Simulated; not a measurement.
# ClFH2OSn: rigid scan of one bond angle

A script is to give a rigid scan of one bond angle; the system is ClFH2OSn.

All numbers are computed with an electronic-structure code through its Python package. Level of theory: CAM-B3LYP/def2-SVP.

### 1 The structure

Bond lengths: O1–Sn2 1.950 Å, Sn2–F3 1.920 Å, Sn2–Cl4 2.280 Å, O1–H5 1.047 Å, Sn2–H6 1.760 Å. Angles: O1–Sn2–F3 107.7°, O1–Sn2–Cl4 110.8°, O1–Sn2–H6 109.4°, F3–Sn2–Cl4 108.4°, F3–Sn2–H6 110.4°, Cl4–Sn2–H6 110.1°, Sn2–O1–H5 104.3°.

The script holds or builds the structure itself.

### 2 Script

bend_clfh2osn.py

```python
"""Energy of ClFH2OSn against one bond angle."""

import dft as az
from ase import Atoms

atoms = Atoms(["O", "Sn", "F", "Cl", "H", "H"], positions=[
    (0.3627, 0.9281, -1.2508),
    (0.156, -0.2743, 0.27),
    (1.538, -1.6016, 0.1554),
    (-1.863, -1.3307, 0.1995),
    (-0.4604, 1.5727, -1.1856),
    (0.3088, 0.6418, 1.7653),
])

# relax first, so that the scan starts from a minimum
first = (
    az.Crystal.molecule_from_ase(atoms).calculation()
    .basis(gaussian="def2-SVP")
    .functional("cam_b3lyp")
    .relax(force_tolerance=0.02, max_steps=80)
)
atoms.positions = first.run(threads=1, pin="off").report["positions_ang"]

rows = []
for angle in [90, 100, 110, 120, 135, 150, 165, 179]:
    bent = atoms.copy()
    bent.set_angle(1, 0, 4, angle, indices=[4])
    model = (
        az.Crystal.molecule_from_ase(bent).calculation()
        .basis(gaussian="def2-SVP")
        .functional("cam_b3lyp")
    )
    rows.append((angle, model.run(threads=1, pin="off").report["free_energy_ev"]))
floor = min(e for _, e in rows)
for angle, e in rows:
    print(f"angle Sn1-O0-H4 = {angle:3d} deg   {1000 * (e - floor):9.1f} meV")
```

### 3 The run

Launch:

```bash
$ python bend_clfh2osn.py
```

The program printed:

```text
angle Sn1-O0-H4 =  90 deg       260.8 meV
angle Sn1-O0-H4 = 100 deg        76.2 meV
angle Sn1-O0-H4 = 110 deg         0.0 meV
angle Sn1-O0-H4 = 120 deg         4.5 meV
angle Sn1-O0-H4 = 135 deg       110.8 meV
angle Sn1-O0-H4 = 150 deg       272.1 meV
angle Sn1-O0-H4 = 165 deg       419.8 meV
angle Sn1-O0-H4 = 179 deg       495.9 meV
```

Run time: 70 s. Hardware: 1 thread of Arm Neoverse V2, shared host; peak memory 0.27 GiB.

### 4 The relaxation of run 0, step by step

Relaxation path:

| step | E - E(step 1) (eV) | largest force component (eV/Å) |
| --- | --- | --- |
| 1 | 0.0000 | 2.5323 |
| 2 | -0.2010 | 1.3005 |
| 3 | -0.2462 | 0.8600 |
| 4 | -0.2633 | 0.4496 |
| 5 | -0.2761 | 0.5134 |
| 6 | -0.2991 | 0.3442 |
| 7 | -0.1922 | 2.2731 |
| 8 | -0.3256 | 0.1761 |
| 9 | -0.3364 | 0.1078 |
| 10 | -0.3442 | 0.0563 |
| 11 | -0.3452 | 0.1280 |
| 12 | -0.3458 | 0.0214 |
| 13 | -0.3459 | 0.0054 |

Step 1 is the start. Step 7 was tried and not accepted.

Before: Bond lengths: O1–Sn2 1.950 Å, Sn2–F3 1.920 Å, Sn2–Cl4 2.280 Å, O1–H5 1.047 Å, Sn2–H6 1.760 Å. Angles: O1–Sn2–F3 107.7°, O1–Sn2–Cl4 110.8°, O1–Sn2–H6 109.4°, F3–Sn2–Cl4 108.4°, F3–Sn2–H6 110.4°, Cl4–Sn2–H6 110.1°, Sn2–O1–H5 104.3°.

After: Bond lengths: O1–Sn2 1.951 Å, Sn2–F3 1.924 Å, Sn2–Cl4 2.328 Å, O1–H5 0.967 Å, Sn2–H6 1.688 Å. Angles: O1–Sn2–F3 106.8°, O1–Sn2–Cl4 109.7°, O1–Sn2–H6 110.8°, F3–Sn2–Cl4 104.3°, F3–Sn2–H6 110.4°, Cl4–Sn2–H6 114.5°, Sn2–O1–H5 114.2°.

Run 0 is this relaxation; the runs after it count from 1.

### 5 The runs side by side

The 8 runs, in the order started:

| run | energy from run 3 (eV) | SCF cycles | CPU time (s) |
| --- | --- | --- | --- |
| 1 | 0.2608 | 18 | 2.5 |
| 2 | 0.0762 | 18 | 2.5 |
| 3 | 0.0000 | 18 | 2.4 |
| 4 | 0.0045 | 18 | 2.4 |
| 5 | 0.1108 | 18 | 2.4 |
| 6 | 0.2721 | 18 | 2.4 |
| 7 | 0.4198 | 18 | 2.4 |
| 8 | 0.4959 | 18 | 2.4 |

### 6 Outcome

```
                    quantity                    value
               runs compared                        8
angle Sn1-O0-H4 (as printed)  179 deg       495.9 meV
```

In words: All 8 runs converged. Run 0: After 11 moves the largest shift is 0.854 Å, of atom 5 (H). So large a move can change the bonding: the results belong to the relaxed structure. The scan is rigid, and the energies are electronic, in a modest basis. The zero is the lowest point of the grid, which needn't be the minimum. def2 sets replace the cores of elements past krypton by effective core potentials.
